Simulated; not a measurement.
Debugging a ladder of methods at one geometry of FGeH₃O₃, SMILES [OH][Ge]([OH])([OH])[F] (the Python package of the program (0.2.0)).

`fgeh3o3.py`:
```python
from pathlib import Path

import dft as az
import numpy as np


def main() -> None:
    fgeh3o3 = (
        az.Crystal.molecule()
        .atom("O", (-0.9994, 1.1687, 0.7871))
        .atom("Ge", (0.0929, 0.2058, -0.164))
        .atom("O", (1.5525, -0.0482, 0.781))
        .atom("O", (-0.5844, -1.3601, -0.5356))
        .atom("F", (0.5029, 1.0207, -1.6806))
        .atom("H", (-1.8404, 1.3182, 0.1867))
        .atom("H", (2.1841, -0.6135, 0.2217))
        .atom("H", (-0.8161, -1.7488, 0.348))
    )

    base = fgeh3o3.basis(gaussian="def2-SVP")

    print("functional    E (Ha)        dipole (D)   HOMO (eV)  LUMO (eV)")
    for name in ["cam_b3lyp", "hse06", "r2scan0", "b3lyp", "hf"]:
        rep = base.functional(name).forces().orbitals().run(threads=1, runs_dir="runs").report
        lines = Path(rep["orbitals_path"]).read_text().splitlines()
        field_of = lambda key: [line.split("=")[1].strip() for line in lines if line.startswith(key)]
        orbitals = [(27.211386 * float(e), s, float(n)) for e, s, n in zip(field_of("Ene="), field_of("Spin="), field_of("Occup="))]
        homo = max(e for e, _, n in orbitals if n > 0.5)
        lumo = min(e for e, _, n in orbitals if n < 0.5)
        dipole = 4.803205 * np.linalg.norm(rep["charge_distribution"]["dipole_moment_e_ang"])
        print(f"{name:10s} {rep['free_energy_ev'] / 27.211386246:14.6f} {dipole:9.3f} {homo:11.3f} {lumo:10.3f}")


if __name__ == "__main__":
    main()
```

`python fgeh3o3.py` gives:
```text
Traceback (most recent call last):
  File "fgeh3o3.py", line 35, in <module>
    main()
    ~~~~^^
  File "fgeh3o3.py", line 20, in main
    base = fgeh3o3.basis(gaussian="def2-SVP")
           ^^^^^^^^^^^^^
AttributeError: 'Crystal' object has no attribute 'basis'
```

Find the fault and give the corrected script.

The fault: settings are called on the crystal, without .calculation(). The correction:

```diff
--- before
+++ after
@@ -19,3 +19,3 @@
 
-    base = fgeh3o3.basis(gaussian="def2-SVP")
+    base = fgeh3o3.calculation().basis(gaussian="def2-SVP")
```

After the fix:

Output of `python fgeh3o3.py`:
```text
functional    E (Ha)        dipole (D)   HOMO (eV)  LUMO (eV)
cam_b3lyp    -2403.933251     1.951     -10.595      0.438
hse06        -2403.300260     1.953      -8.740     -0.930
r2scan0      -2403.680211     1.997      -9.519     -0.270
b3lyp        -2403.946037     1.928      -8.783     -0.904
hf           -2400.713870     2.095     -14.011      2.993
```

What to keep in mind:
- Total energies depend on the basis set; only differences at equal settings carry meaning.
- The geometry is a force-field or estimated start, not a minimum of this method, and the basis set is short of its limit. A lower total doesn't mark the better method: functionals have no common bound, and MP2 and coupled cluster aren't variational.
- b3lyp holds the VWN-RPA fit, as in Gaussian; the form of ORCA and Turbomole is b3lyp5.
- Levels such as HOMO and LUMO are orbital energies: with these approximate functionals they aren't the ionisation energy and electron affinity, and their gap isn't the fundamental gap.
- hse06 follows the composition of plane-wave codes, whose totals differ by tens of mHa, up to about 0.1 Ha, from the form usual in Gaussian-basis programs (wpbeh).
- Wall time of the script: 21 s on 1 thread of Arm Neoverse V2, on a shared host, peak memory 0.31 GiB.
